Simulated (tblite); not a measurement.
**GFN2-xTB run of GaF3 (SMILES [F][Ga]([F])[F])**

We compute vibrational wavenumbers of GaF3. The job is set up through a Python script.

The calculation is run with tblite 0.8.0.

12 further runs of the same task are left out: 12 set aside as unsound or not needed.

**1. Starting point**

GaF3 has 4 atoms, charge 0, and is taken as a singlet. SMILES: `[F][Ga]([F])[F]`. The shape was relaxed beforehand at GFN2-xTB.

Bond lengths: Ga1–F2 1.732 Å, Ga1–F3 1.732 Å, Ga1–F4 1.732 Å. Angles: F2–Ga1–F3 119.9°, F2–Ga1–F4 120.1°, F3–Ga1–F4 120.1°.

**2. Vibrational wavenumbers at GFN2-xTB**

input.xyz

```xyz
4
start geometry
Ga    -0.000459    -0.000686    -0.000096
F      1.731659    -0.026351     0.013135
F     -0.840817     1.514101    -0.017205
F     -0.890382    -1.487064     0.004165
```

script.py

```python
# GFN2-xTB harmonic vibrations
import json
import numpy as np
from tblite.interface import Calculator
from tblite.interface import symbols_to_numbers
from ase.data import atomic_masses

symbols = list(map(str, np.loadtxt("input.xyz", skiprows=2, usecols=0, dtype=str, ndmin=1)))
numbers = np.array(symbols_to_numbers(symbols))
positions = np.loadtxt("input.xyz", skiprows=2, usecols=(1, 2, 3), ndmin=2) / 0.52917721

xtb = Calculator("GFN2-xTB", numbers, positions, charge=0, uhf=0)
xtb.set("verbosity", 0)
xtb.set("accuracy", 0.01)
wfn = xtb.singlepoint()
h = 0.005  # bohr
n = positions.size
H, D = np.zeros((n, n)), np.zeros((n, 3))
for a in range(n):
    g, d = [], []
    for sign in (1, -1):
        x = positions.ravel().copy()
        x[a] += sign * h
        xtb.update(x.reshape(-1, 3))
        y = xtb.singlepoint()
        g.append(y.get('gradient').ravel())
        d.append(y.get('dipole'))
    H[a], D[a] = (g[0] - g[1]) / (2 * h), (d[0] - d[1]) / (2 * h)
mass = np.repeat(atomic_masses[numbers], 3)
H = (H + H.T) / 2 / np.sqrt(np.outer(mass, mass))
# project out translations and rotations
com = positions - atomic_masses[numbers] @ positions / atomic_masses[numbers].sum()
T = [np.tile(v, len(numbers)) for v in np.eye(3)] + [np.cross(com, v).ravel() for v in np.eye(3)]
U, sv, _ = np.linalg.svd((np.array(T) * np.sqrt(mass)).T)
Q = U[:, (sv > 1e-3 * sv.max()).sum():]
w, V = np.linalg.eigh(Q.T @ H @ Q)
freq = np.sign(w) * np.sqrt(np.abs(w)) * 5140.487
inten = (((Q @ V).T / np.sqrt(mass)) @ D) ** 2
inten = inten.sum(axis=1) * 974.88
print(f"E = {wfn.get('energy'):.8f} Eh, max gradient {np.abs(wfn.get('gradient')).max():.2e} Eh/bohr")
print("mode   frequency/cm^-1   IR/(km/mol)")
for i, (v, s) in enumerate(zip(freq, inten), 1):
    print(f"{i:4d} {v:14.2f} {s:14.3f}")
zpe = freq[freq > 0].sum() / 2 / 219474.63
print(f"imaginary modes: {(freq < -10).sum()}, zero-point energy {zpe:.6f} Eh = {zpe * 627.5095:.4f} kcal/mol")
out = {k: np.asarray(wfn.get(k)).tolist() for k in ("energy", "gradient", "charges", "dipole", "orbital-energies", "orbital-occupations")}
out.update(symbols=symbols, positions=(positions * 0.529177210903).tolist(), frequencies=freq.tolist(), intensities=inten.tolist(), zpe=zpe)
json.dump(out, open("results.json", "w"))
```

The run is started by

```sh
$ python script.py
```

Log:

```text
E = -15.53960807 Eh, max gradient 2.49e-05 Eh/bohr
mode   frequency/cm^-1   IR/(km/mol)
   1         108.72         22.996
   2         108.74         23.043
   3         143.52         41.679
   4         412.16          0.000
   5         500.81         53.443
   6         500.93         53.458
imaginary modes: 0, zero-point energy 0.004043 Eh = 2.5373 kcal/mol
```

Run time: 0.29 s. Hardware: 1 thread of Intel Xeon at 2.70GHz, shared host.

**3. Results**

At GFN2-xTB:

| quantity | value |
| --- | --- |
| total energy | -15.53961 Eh |
| dipole moment | 0.01 D |
| HOMO energy | -15.07 eV |
| LUMO energy | -11.14 eV |
| HOMO–LUMO gap | 3.93 eV |
| largest force on an atom | 0.001 eV/Å |
| lowest harmonic wavenumber | 109 cm⁻¹ |
| highest harmonic wavenumber | 501 cm⁻¹ |
| zero-point energy | 10.6 kJ/mol |

What this shows: All 6 modes are real, so the shape is a minimum at this level. Mulliken charges run from -0.13 on F2 to +0.40 on Ga1.
